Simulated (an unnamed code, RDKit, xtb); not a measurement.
# Isomers of C2H11NSi2, a sample narrowed down, part 3 of 3

A sample of isomers of C2H11NSi2 is drawn. Aim: find which of them has the lowest free energy at 298.15 K, then its properties. The sample is small against all isomers, and the most stable one of this formula need not be in it.

xtb, the unnamed code and PySCF; isolated molecules. Earlier steps stand in the parts before.

## Step 7: Harmonic analysis of the finalists

The lowest few in one piece go on as finalists. In this search the thermal terms come from GFN2-xTB at its own nearest minimum. The first, c313b:

start.xyz

```xyz
16
c313b
C     -0.620425     1.176318    -1.463224
C      1.770173    -0.983532     0.908352
N     -1.215663    -1.132688     0.321338
Si    -1.923375    -0.048800    -0.865539
Si     0.002358    -0.773211     1.535533
H     -0.222019     1.773013    -0.616799
H      0.227377     0.652136    -1.948416
H     -1.058817     1.885528    -2.194539
H     -2.439734    -0.890561    -2.005297
H     -3.097866     0.734797    -0.324328
H     -1.620562    -2.072164     0.364627
H     -0.178864     0.653556     1.991318
H     -0.227159    -1.697134     2.704537
H      2.503567    -0.758697     1.710508
H      1.967645    -0.297782     0.059217
H      1.946236    -2.021086     0.558354
```

Launch:

```bash
$ xtb start.xyz --gfn 2 --ohess tight
```

Output, cut to the lines that bear on the results:

```text
[...]
         ::                     SUMMARY                     ::
         :::::::::::::::::::::::::::::::::::::::::::::::::::::
         :: total energy             -16.306039697084 Eh    ::
         :: gradient norm              0.000109564384 Eh/a0 ::
         :: HOMO-LUMO gap              5.286015705573 eV    ::
         ::.................................................::
         :: SCC energy               -16.518612021617 Eh    ::
         :: -> isotropic ES            0.040988733729 Eh    ::
         :: -> anisotropic ES          0.008780704033 Eh    ::
         :: -> anisotropic XC          0.006745508668 Eh    ::
         :: -> dispersion             -0.010937796068 Eh    ::
         :: repulsion energy           0.212572324533 Eh    ::
         :: add. restraining           0.000000000000 Eh    ::
         :: total charge              -0.000000000000 e     ::
         :::::::::::::::::::::::::::::::::::::::::::::::::::::
[...]
          | TOTAL ENERGY              -16.306039697085 Eh   |
          | TOTAL ENTHALPY            -16.173829034313 Eh   |
          | TOTAL FREE ENERGY         -16.219158663376 Eh   |
          | GRADIENT NORM               0.000109567285 Eh/α |
[...]
```

## Step 8: Thermal terms of the finalists

As xtb prints them, at 298.15 K, with its own treatment of low modes:

```tsv
label	SMILES	spin	lowest mode (cm⁻¹)	zero-point (kcal/mol)	G − E (kcal/mol)
c313b	C[SiH2]N[SiH2]C	singlet	24	76.1	54.5
c941b	C[Si@H](N)C[SiH3]	singlet	42	76.0	54.6
c661b	CC[SiH2]N[SiH3]	singlet	30	75.7	54.3
```

## Step 9: The final energy

Single points at CCSD(T)/def2-SVP + MP2/def2-TZVPP - MP2/def2-SVP on the refined geometries decide the order.

c313b, CCSD(T)/def2-SVP:

input.yaml

```yaml
crystal:
  periodic: [false, false, false]
  atoms:
    - {symbol: C, position_ang: [-0.620425, 1.176318, -1.463224]}
    - {symbol: C, position_ang: [1.770173, -0.983532, 0.908352]}
    - {symbol: N, position_ang: [-1.215663, -1.132688, 0.321338]}
    - {symbol: Si, position_ang: [-1.923375, -0.048800, -0.865539]}
    - {symbol: Si, position_ang: [0.002358, -0.773211, 1.535533]}
    - {symbol: H, position_ang: [-0.222019, 1.773013, -0.616799]}
    - {symbol: H, position_ang: [0.227377, 0.652136, -1.948416]}
    - {symbol: H, position_ang: [-1.058817, 1.885528, -2.194539]}
    - {symbol: H, position_ang: [-2.439734, -0.890561, -2.005297]}
    - {symbol: H, position_ang: [-3.097866, 0.734797, -0.324328]}
    - {symbol: H, position_ang: [-1.620562, -2.072164, 0.364627]}
    - {symbol: H, position_ang: [-0.178864, 0.653556, 1.991318]}
    - {symbol: H, position_ang: [-0.227159, -1.697134, 2.704537]}
    - {symbol: H, position_ang: [2.503567, -0.758697, 1.710508]}
    - {symbol: H, position_ang: [1.967645, -0.297782, 0.059217]}
    - {symbol: H, position_ang: [1.946236, -2.021086, 0.558354]}
basis:
  gaussian: {orbitals: def2-SVP}
correlation: {method: ccsd_t, frozen_orbitals: {H: 0, C: 1, Si: 5, "N": 1}}
```

Launch:

```bash
$ dft run input.yaml --threads 4 --pin off --max-ram 7830MiB --events-out events.jsonl --progress --plain --runs-dir runs
```

Output, cut to the lines that bear on the results:

```text
Warning: RAYON_NUM_THREADS=4 ignored (pool sized by the plan → 4); use --threads N
Functional definition: HF
  name "HF"
[...]
1339 factors; integrals over basis functions are off by at most 1.1e-3 eV
[...]
mean field -19435.50840907 eV, -714.2417601725 hartree, gradient 2.9e-6 eV, S^2 0.000000; 0 other end points of the search recorded, 0 dependent functions left out
13 core orbitals not correlated: weight in the atoms' cores, before any rotation towards them, 1.000 or more for the frozen orbitals, at most 0.000 for the correlated occupied ones
reference -19435.50840907 eV, -714.2417601725 hartree; 16, 16 occupied and 104, 104 virtual orbitals, 1339 factors
second order -18.06678868 eV of doubles, -0.00000000 eV of singles
cycle   1  -19.47040646 eV  change    -1.4e0 eV  update   9.6e-2
[...]
cycle   8  -20.13583241 eV  change   -6.8e-6 eV  update   2.7e-5
perturbative correction -0.54698429 eV, -0.0201013020 hartree
Total energy: -19456.19122577 eV, -715.0018396671 hartree
```

Run time: 15 s. Hardware: 4 threads of Arm Neoverse V1, shared host; peak memory 0.84 GiB.

## Step 10: c313b at MP2/def2-TZVPP

Changes to input.yaml since step 9:

```diff
@@ -20,3 +20,9 @@
 basis:
-  gaussian: {orbitals: def2-SVP}
-correlation: {method: ccsd_t, frozen_orbitals: {H: 0, C: 1, Si: 5, "N": 1}}
+  gaussian:
+    orbitals: def2-TZVPP
+magnetization:
+  spin_polarized: false
+  initial_magnetization: 0
+correlation:
+  method: mp2
+  frozen_orbitals: {H: 0, C: 1, Si: 5, "N": 1}
```

Launch:

```bash
$ dft run input.yaml --threads 4 --pin off --max-ram 7830MiB --events-out events.jsonl --progress --plain --runs-dir runs
```

Output, cut to the lines that bear on the results:

```text
Warning: RAYON_NUM_THREADS=4 ignored (pool sized by the plan → 4); use --threads N
[... 2 set-up lines as earlier in the session ...]
[...]
1875 factors; integrals over basis functions are off by at most 1.1e-3 eV
[...]
mean field -19445.42655433 eV, -714.6062452880 hartree, gradient 5.1e-6 eV, S^2 0.000000; 0 other end points of the search recorded, 0 dependent functions left out
13 core orbitals not correlated: weight in the atoms' cores, before any rotation towards them, 1.000 or more for the frozen orbitals, at most 0.000 for the correlated occupied ones
reference -19445.42655433 eV, -714.6062452880 hartree; 16, 16 occupied and 302, 302 virtual orbitals, 1875 factors
second order -22.47554509 eV of doubles, -0.00000000 eV of singles
Total energy: -19467.90209942 eV, -715.4322063356 hartree
```

It took 9.9 s on 4 threads of Arm Neoverse V1, shared host; peak memory 1 GiB.

## Step 11: c941b at CCSD(T)/def2-SVP

input.yaml

```yaml
crystal:
  periodic: [false, false, false]
  atoms:
    - {symbol: C, position_ang: [-2.389908, -0.577410, 0.074027]}
    - {symbol: C, position_ang: [0.137382, -2.412997, -0.093113]}
    - {symbol: "N", position_ang: [-0.299339, -0.187700, -1.954080]}
    - {symbol: Si, position_ang: [-0.540777, -0.656595, -0.281792]}
    - {symbol: Si, position_ang: [1.983138, -2.604014, -0.442902]}
    - {symbol: H, position_ang: [-2.780590, 0.454429, -0.045580]}
    - {symbol: H, position_ang: [-2.602705, -0.894826, 1.115201]}
    - {symbol: H, position_ang: [-2.949946, -1.239580, -0.616954]}
    - {symbol: H, position_ang: [0.171073, 0.204711, 0.745474]}
    - {symbol: H, position_ang: [-0.711056, 0.700956, -2.254657]}
    - {symbol: H, position_ang: [0.651689, -0.255747, -2.329834]}
    - {symbol: H, position_ang: [-0.053246, -2.755790, 0.947364]}
    - {symbol: H, position_ang: [-0.429351, -3.084713, -0.773552]}
    - {symbol: H, position_ang: [2.310592, -2.130991, -1.837821]}
    - {symbol: H, position_ang: [2.433024, -4.037840, -0.333453]}
    - {symbol: H, position_ang: [2.793179, -1.779167, 0.522224]}
basis:
  gaussian: {orbitals: def2-SVP}
correlation: {method: ccsd_t, frozen_orbitals: {H: 0, C: 1, Si: 5, "N": 1}}
```

Launch:

```bash
$ dft run input.yaml --threads 4 --pin off --max-ram 7830MiB --events-out events.jsonl --progress --plain --runs-dir runs
```

Output, cut to the lines that bear on the results:

```text
Warning: RAYON_NUM_THREADS=4 ignored (pool sized by the plan → 4); use --threads N
[... 2 set-up lines as earlier in the session ...]
[...]
1338 factors; integrals over basis functions are off by at most 1.2e-3 eV
[...]
mean field -19434.89439104 eV, -714.2191954263 hartree, gradient 1.4e-6 eV, S^2 0.000000; 0 other end points of the search recorded, 0 dependent functions left out
13 core orbitals not correlated: weight in the atoms' cores, before any rotation towards them, 1.000 or more for the frozen orbitals, at most 0.000 for the correlated occupied ones
reference -19434.89439104 eV, -714.2191954263 hartree; 16, 16 occupied and 104, 104 virtual orbitals, 1338 factors
second order -18.15907323 eV of doubles, -0.00000000 eV of singles
cycle   1  -19.56896380 eV  change    -1.4e0 eV  update   9.4e-2
[...]
cycle   8  -20.22314188 eV  change   -3.8e-6 eV  update   3.3e-5
perturbative correction -0.55894944 eV, -0.0205410131 hartree
Total energy: -19455.67648237 eV, -714.9829231958 hartree
```

Run time: 15 s. Hardware: 4 threads of Arm Neoverse V1, shared host; peak memory 0.84 GiB.

## Step 12: Putting it together

Energies in kcal/mol from c313b; G adds the thermal terms to the CCSD(T)/def2-SVP + MP2/def2-TZVPP - MP2/def2-SVP energy. The columns left of the relaxed level are at the tight-binding geometries.

```tsv
label	SMILES	spin	GFN2-xTB	HF/STO-3G	r2SCAN-D4/def2-SVP	PBE-D3(BJ)/def2-SVP	HF/def2-SVP	MP2/def2-SVP	CCSD(T)/def2-SVP + MP2/def2-TZVPP - MP2/def2-SVP	G	share at equilibrium	T1
c313b	C[SiH2]N[SiH2]C	singlet	0.0	0.0	0.0	0.0	0.0	0.0	0.0	0.0	100.0 %	0.010
c941b	C[Si@H](N)C[SiH3]	singlet	23.4	12.6	10.3	10.1	14.2	12.0	11.6	11.6	< 0.1 %	0.010
c661b	CC[SiH2]N[SiH3]	singlet	-3.3	12.8	12.3	11.4	10.8	10.5	12.9	12.6	< 0.1 %	0.010
```

Lowest found: c313b, `C[SiH2]N[SiH2]C`, a singlet. Bond lengths: C1–Si4 1.886 Å, N3–Si4 1.756 Å, C2–Si5 1.888 Å, N3–Si5 1.757 Å, C1–H6 1.110 Å, C1–H7 1.109 Å, C1–H8 1.109 Å, Si4–H9 1.508 Å, Si4–H10 1.512 Å, N3–H11 1.024 Å, Si5–H12 1.509 Å, Si5–H13 1.508 Å, C2–H14 1.110 Å, C2–H15 1.109 Å, C2–H16 1.109 Å. Some angles: C1–Si4–N3 109.7°, Si4–N3–Si5 128.3°, C2–Si5–N3 113.4°, C1–Si4–H9 111.1°, C1–Si4–H10 108.3°, N3–Si4–H9 107.7°, N3–Si4–H10 113.0°, Si4–C1–H6 110.8°, Si4–C1–H7 111.1°, Si4–C1–H8 110.6°.

```xyz
16

C    -0.6204    1.1763   -1.4632
C     1.7702   -0.9835    0.9084
N    -1.2157   -1.1327    0.3213
Si   -1.9234   -0.0488   -0.8655
Si    0.0024   -0.7732    1.5355
H    -0.2220    1.7730   -0.6168
H     0.2274    0.6521   -1.9484
H    -1.0588    1.8855   -2.1945
H    -2.4397   -0.8906   -2.0053
H    -3.0979    0.7348   -0.3243
H    -1.6206   -2.0722    0.3646
H    -0.1789    0.6536    1.9913
H    -0.2272   -1.6971    2.7045
H     2.5036   -0.7587    1.7105
H     1.9676   -0.2978    0.0592
H     1.9462   -2.0211    0.5584
```

## Step 13: Summary of results

This closing draws on all 3 parts.

| quantity | value |
| --- | --- |
| lowest structure found | C[SiH2]N[SiH2]C, singlet |
| next finalist | C[Si@H](N)C[SiH3], singlet, 11.6 kcal/mol higher in G |
| share at equilibrium, among the finalists | 100.0 % |
| funnel | 51 starts, 51 minima at GFN2-xTB, 18 screening runs, 3 relaxed, 3 ranked |

What this shows: `C[SiH2]N[SiH2]C` comes out lowest. The margin of 11.6 kcal/mol over the next finalist is beyond the usual error of the last level; it says nothing of structures that weren't ranked. HF/STO-3G, r2SCAN-D4/def2-SVP, PBE-D3(BJ)/def2-SVP, HF/def2-SVP and MP2/def2-SVP already put its bonding pattern lowest among the structures in one piece; GFN2-xTB favours the singlet CC[SiH2]N[SiH3]. 28 minima inside the window were never screened. Lowest found is not proven lowest: the search is finite, and each finalist counts with one conformer. Only 14 drawn patterns were tried, so whole families of isomers are missing, and the result ranks this sample alone. The lowest isomer need not be the one that is made and kept in a bottle, which depends on barriers.
